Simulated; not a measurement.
**ZrSiH3+ (singlet): wave-function methods side by side at a displaced geometry (v2), def2-SVP**

One table from this session's results is given with a row withheld; the runs are named, their logs left out.

Computed with an electronic-structure code, Gaussian basis. Level: def2-SVP, core rule «outside noble gas», up to 9 orbitals frozen.

Plan: UHF; CCSD(T) on RHF; CCSD(T) on UHF; CISD; CCSDT(Q) on RHF; CCSDT(Q) on UHF; CASSCF and MRCISD+Q, 8 electrons in 8 orbitals; CASSCF and NEVPT2, 8 electrons in 8 orbitals.

17 further runs of the same task are left out: 7 that didn't finish, 10 set aside as unsound or not needed. Runs told in other sessions of the task aren't counted.

### The system

The geometry is a PBE0/def2-TZVP stationary point (not a proven minimum) with its atoms shifted at random (size 0.100 Å). No spin-orbit coupling is included. Elements past krypton take def2 core potentials.

5 atoms, charge 1, spin multiplicity 1.

Atoms are counted from 1 here; the program's logs count them from 0.

Bond lengths: Zr1–Si2 2.296 Å, Zr1–H3 2.011 Å, Zr1–H4 1.907 Å, Si2–H3 1.633 Å, Si2–H4 1.522 Å, Si2–H5 1.552 Å. Angles: Si2–Zr1–H3 44.0°, Si2–Zr1–H4 41.2°, H3–Zr1–H4 70.2°, Zr1–Si2–H3 58.7°, Zr1–Si2–H4 55.6°, Zr1–Si2–H5 162.6°, H3–Si2–H4 91.1°, H3–Si2–H5 108.2°, H4–Si2–H5 117.7°, Zr1–H3–Si2 77.3°, Zr1–H4–Si2 83.3°.

Coordinates:

```xyz
5
H3SiZr
Zr    0.0307   -0.0003    0.5814
Si   -0.0302    0.0081   -1.7138
H    -0.7480   -1.1779   -0.8503
H    -0.6649    1.0740   -0.8321
H    -0.5192   -0.0987   -3.1829
```

Set-up of the first run:

in.yaml reads:

```yaml
crystal:
  periodic: [false, false, false]
  atoms:
    - {symbol: Zr, position_ang: [0.030654, -0.000260, 0.581383]}
    - {symbol: Si, position_ang: [-0.030229, 0.008114, -1.713771]}
    - {symbol: H, position_ang: [-0.748012, -1.177876, -0.850331]}
    - {symbol: H, position_ang: [-0.664903, 1.073987, -0.832117]}
    - {symbol: H, position_ang: [-0.519171, -0.098712, -3.182860]}
basis:
  gaussian: {orbitals: def2-SVP}
total_charge: 1
magnetization: {spin_polarized: true, initial_magnetization: 0}
hamiltonian: {xc: hf}
output: {orbitals: {seedname: orbitals}}
```

Run with:

```sh
dft run in.yaml --threads 1 --pin off --events-out ev --progress --plain --max-ram 2393MiB
```

Steps of the session up to this table: UHF; CCSD(T) on RHF; CCSD(T) on UHF; CISD; CCSDT(Q) on RHF; CCSDT(Q) on UHF; CASSCF and MRCISD+Q, 8 electrons in 8 orbitals; CASSCF and NEVPT2, 8 electrons in 8 orbitals.

One table of the session follows, with a row left open; its other results are not shown here.

```
         method  from RCCSDT(Q) (kJ/mol)
            RHF                   +587.0
            UHF                   +521.9
           RMP2                        ?
           UMP2                   +105.4
          RCCSD                    +37.0
          UCCSD                    +14.4
       RCCSD(T)                     +8.8
       UCCSD(T)                     -7.6
         RCCSDT                     +2.4
         UCCSDT                    -13.2
      RCCSDT(Q)                        0
      UCCSDT(Q)                    -14.8
CASSCF frontier                   +422.8
NEVPT2 frontier                   +127.7
```

**Question.** Estimate the row for RMP2.

As computed: from RCCSDT(Q) (kJ/mol): +134.3. In the column «from RCCSDT(Q) (kJ/mol)» it lies between NEVPT2 frontier (+127.7) and CASSCF frontier (+422.8).

Not comparable, so not listed: CISD; CASSCF and MRCISD+Q, 8 electrons in 8 orbitals (they don't share determinant, frozen orbitals or solution with the rows shown, or repeat one).

Caveats from the session: The determinant of HF (⟨S²⟩ 0.96) is far from a pure spin state, so its energy mixes those of several spin states; that is harmless only where they are near-degenerate. The determinant of CCSD(T) (⟨S²⟩ 0.96) is far from a pure spin state, so its energy mixes those of several spin states; high orders of coupled cluster remove much of that, low ones don't. The determinant of CCSDT(Q) (⟨S²⟩ 0.96) is far from a pure spin state, so its energy mixes those of several spin states; high orders of coupled cluster remove much of that, low ones don't. The program flags UCCSD(T), UCCSDT(Q) as in doubt, so read those rows with care; the flags are large orbital response, other amplitudes. Warnings: restricted reference is unstable; spin contamination; large T1 diagnostic. Restricted and unrestricted rows rest on different reference determinants; a gap between their highest levels can come from leftover correlation error, from unlike frozen cores or from another state. Warnings in the runs' records: large orbital response, passed over end.

Cost: 8 timed runs behind this (inputs of 5 atoms) needed 2.7 s to 6.8 min of wall time each (median 27 s), on one thread of AMD EPYC 7B13. For example: CCSD(T)/def2-SVP (2 runs), 5.5 to 73 s each; CCSDT(Q)/def2-SVP (2 runs), 58 s to 6.8 min each. The times give a sense of scale, and aren't a controlled comparison. The hosts were shared, and the program was a development build.
